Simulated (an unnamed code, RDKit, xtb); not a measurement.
# Isomers of C4H8BrFO, a sample narrowed down, part 2 of 2

A sample of isomers of C4H8BrFO is drawn. Aim: find which of them has the lowest free energy at 298.15 K, then its properties. The sample is small against all isomers, and the most stable one of this formula need not be in it.

xtb, the unnamed code and PySCF; isolated molecules. Earlier steps stand in the parts before.

## (10) c405d at MP2/def2-TZVPP

Contents of input.yaml:

```yaml
basis:
  gaussian:
    orbitals: def2-TZVPP
crystal:
  periodic: [false, false, false]
  atoms:
    - {symbol: C, position_ang: [-2.456038, 0.476783, -0.153126]}
    - {symbol: C, position_ang: [-0.967652, 0.518976, -0.357847]}
    - {symbol: C, position_ang: [1.034634, 1.169690, 0.732748]}
    - {symbol: C, position_ang: [1.835547, -0.101479, 0.963515]}
    - {symbol: Br, position_ang: [3.743339, 0.326468, 1.018926]}
    - {symbol: F, position_ang: [-0.528283, -0.759928, -0.718882]}
    - {symbol: O, position_ang: [-0.359556, 0.909307, 0.815238]}
    - {symbol: H, position_ang: [-2.682338, -0.202647, 0.681230]}
    - {symbol: H, position_ang: [-2.834373, 1.479469, 0.090008]}
    - {symbol: H, position_ang: [-2.950876, 0.110785, -1.062922]}
    - {symbol: H, position_ang: [-0.661738, 1.179249, -1.196762]}
    - {symbol: H, position_ang: [1.267203, 1.906726, 1.516653]}
    - {symbol: H, position_ang: [1.292377, 1.615836, -0.246873]}
    - {symbol: H, position_ang: [1.579020, -0.558884, 1.928436]}
    - {symbol: H, position_ang: [1.691599, -0.831227, 0.158448]}
correlation:
  method: mp2
  frozen_orbitals: {H: 0, Br: 9, F: 1, C: 1, O: 1}
```

Launch:

```console
$ dft run input.yaml --threads 4 --pin off --max-ram 7830MiB --events-out events.jsonl --progress --plain --runs-dir runs
```

The log of the run:

```text
Warning: RAYON_NUM_THREADS=4 ignored (pool sized by the plan → 4); use --threads N
Functional definition: HF
  name "HF"
  exchange = exact_x
  correlation = 0
2121 factors; integrals over basis functions are off by at most 1.2e-3 eV
mean field evaluation 1: about -78989.9553 eV, gradient 4.0e1 eV
mean field evaluation 2: about -78990.3213 eV, gradient 4.0e1 eV
mean field evaluation 4: about -78994.1337 eV, gradient 5.1e0 eV
mean field evaluation 8: about -78994.2065 eV, gradient 2.7e-1 eV
mean field -78994.20677617 eV, -2902.9835548276 hartree, gradient 2.0e-6 eV, S^2 0.000000; 0 other end points of the search recorded, 0 dependent functions left out
15 core orbitals not correlated: weight in the atoms' cores, before any rotation towards them, 1.000 or more for the frozen orbitals, at most 0.000 for the correlated occupied ones
reference -78994.20677617 eV, -2902.9835548276 hartree; 27, 27 occupied and 304, 304 virtual orbitals, 2121 factors
second order -39.38704864 eV of doubles, -0.00000000 eV of singles
Total energy: -79033.59382480 eV, -2904.4310021675 hartree
```

Run time: 9 s. Hardware: 4 threads of Arm Neoverse V2, shared host; peak memory 1.3 GiB.

## (11) c628a at CCSD(T)/def2-SVP

Contents of input.yaml:

```yaml
crystal:
  periodic: [false, false, false]
  atoms:
    - {symbol: C, position_ang: [-1.355260, 0.211455, -2.684214]}
    - {symbol: C, position_ang: [0.313325, 0.727795, -1.120297]}
    - {symbol: C, position_ang: [0.727185, 1.874192, -0.221761]}
    - {symbol: C, position_ang: [-0.414806, 2.488593, 0.561026]}
    - {symbol: Br, position_ang: [-1.229768, 1.217328, 1.824871]}
    - {symbol: F, position_ang: [-0.516803, -0.415014, -3.586372]}
    - {symbol: O, position_ang: [-0.697047, 1.201431, -2.004568]}
    - {symbol: H, position_ang: [-1.734616, -0.575278, -1.999297]}
    - {symbol: H, position_ang: [-2.176795, 0.687603, -3.243560]}
    - {symbol: H, position_ang: [-0.085129, -0.111798, -0.516194]}
    - {symbol: H, position_ang: [1.177710, 0.354047, -1.697080]}
    - {symbol: H, position_ang: [1.524635, 1.530422, 0.457499]}
    - {symbol: H, position_ang: [1.157120, 2.678674, -0.847144]}
    - {symbol: H, position_ang: [-0.084950, 3.336810, 1.174113]}
    - {symbol: H, position_ang: [-1.229476, 2.803141, -0.103505]}
basis:
  gaussian:
    orbitals: def2-SVP
correlation:
  method: ccsd_t
  frozen_orbitals: {H: 0, Br: 9, F: 1, C: 1, O: 1}
```

Launch:

```console
$ dft run input.yaml --threads 4 --pin off --max-ram 7830MiB --events-out events.jsonl --progress --plain --runs-dir runs
```

The log of the run, shortened:

```text
Warning: RAYON_NUM_THREADS=4 ignored (pool sized by the plan → 4); use --threads N
Functional definition: HF
  name "HF"
[...]
1562 factors; integrals over basis functions are off by at most 1.1e-3 eV
[...]
mean field -78974.84659699 eV, -2902.2720813658 hartree, gradient 1.4e-6 eV, S^2 0.000000; 0 other end points of the search recorded, 0 dependent functions left out
15 core orbitals not correlated: weight in the atoms' cores, before any rotation towards them, 1.000 or more for the frozen orbitals, at most 0.000 for the correlated occupied ones
reference -78974.84659699 eV, -2902.2720813658 hartree; 27, 27 occupied and 114, 114 virtual orbitals, 1562 factors
second order -31.55602182 eV of doubles, -0.00000000 eV of singles
cycle   1  -32.20794965 eV  change   -6.5e-1 eV  update   1.1e-1
[...]
cycle   8  -33.09641271 eV  change    5.6e-5 eV  update   4.5e-5
perturbative correction -0.86187617 eV, -0.0316733651 hartree
Total energy: -79008.80488588 eV, -2903.5200254646 hartree
```

Run time: 52 s. Hardware: 4 threads of Arm Neoverse V2, shared host; peak memory 1.7 GiB.

## (12) The ranking

Energies in kcal/mol from c405d; G adds the thermal terms to the CCSD(T)/def2-SVP + MP2/def2-TZVPP - MP2/def2-SVP energy. The columns left of the relaxed level are at the tight-binding geometries.

| label | SMILES | spin | GFN2-xTB | HF/STO-3G | r2SCAN-D4/def2-SVP | r2SCAN-D4/def2-SVP, relaxed | HF/def2-SVP | MP2/def2-SVP | CCSD(T)/def2-SVP + MP2/def2-TZVPP - MP2/def2-SVP | G | share at equilibrium | T1 |
| --- | --- | --- | --- | --- | --- | --- | --- | --- | --- | --- | --- | --- |
| c405d | C[C@H](F)OCCBr | singlet | 0.0 | 0.0 | 0.0 | 0.0 | 0.0 | 0.0 | 0.0 | 0.0 | 99.9 % | 0.009 |
| c628a | FCOCCCBr | singlet | 3.3 | 3.3 | 5.4 | 5.3 | 4.3 | 4.2 | 3.8 | 4.4 | 0.1 % | 0.009 |
| c948c | COC[C@H](F)CBr | singlet | 10.1 | 7.8 | 13.7 | 13.4 | 12.8 | 12.9 | 11.5 | 11.5 | < 0.1 % | 0.009 |

Lowest found: c405d, `C[C@H](F)OCCBr`, a singlet. Bond lengths: C1–C2 1.503 Å, C3–C4 1.520 Å, C4–Br5 1.956 Å, C2–F6 1.400 Å, C2–O7 1.378 Å, C3–O7 1.421 Å, C1–H8 1.100 Å, C1–H9 1.099 Å, C1–H10 1.098 Å, C2–H11 1.111 Å, C3–H12 1.101 Å, C3–H13 1.107 Å, C4–H14 1.098 Å, C4–H15 1.096 Å. Some angles: C1–C2–F6 108.7°, C1–C2–O7 109.2°, F6–C2–O7 109.9°, C3–C4–Br5 109.6°, C4–C3–O7 110.8°, C2–O7–C3 115.8°, C1–C2–H11 113.1°, F6–C2–H11 105.2°, O7–C2–H11 110.7°, C2–C1–H8 108.9°.

```xyz
15

C    -2.4560    0.4768   -0.1531
C    -0.9677    0.5190   -0.3578
C     1.0346    1.1697    0.7327
C     1.8355   -0.1015    0.9635
Br    3.7433    0.3265    1.0189
F    -0.5283   -0.7599   -0.7189
O    -0.3596    0.9093    0.8152
H    -2.6823   -0.2026    0.6812
H    -2.8344    1.4795    0.0900
H    -2.9509    0.1108   -1.0629
H    -0.6617    1.1792   -1.1968
H     1.2672    1.9067    1.5167
H     1.2924    1.6158   -0.2469
H     1.5790   -0.5589    1.9284
H     1.6916   -0.8312    0.1584
```

## (13) Outcome

The summary covers parts 1 to 2.

| quantity | value |
| --- | --- |
| lowest structure found | C[C@H](F)OCCBr, singlet |
| next finalist | FCOCCCBr, singlet, 4.4 kcal/mol higher in G |
| share at equilibrium, among the finalists | 99.9 % |
| funnel | 20 starts, 20 minima at GFN2-xTB, 12 screening runs, 5 relaxed, 3 ranked |

`C[C@H](F)OCCBr` comes out lowest. The margin of 4.4 kcal/mol over the next finalist is beyond the usual error of the last level; it says nothing of structures that weren't ranked. GFN2-xTB, HF/STO-3G, r2SCAN-D4/def2-SVP, r2SCAN-D4/def2-SVP, relaxed, HF/def2-SVP and MP2/def2-SVP already put its bonding pattern lowest among the structures in one piece. 10 minima inside the window were never screened. The search is not exhaustive (a finite list of starts, one conformer a finalist), so a lower isomer can't be ruled out. Only 5 drawn patterns were tried, so whole families of isomers are missing, and the result ranks this sample alone.
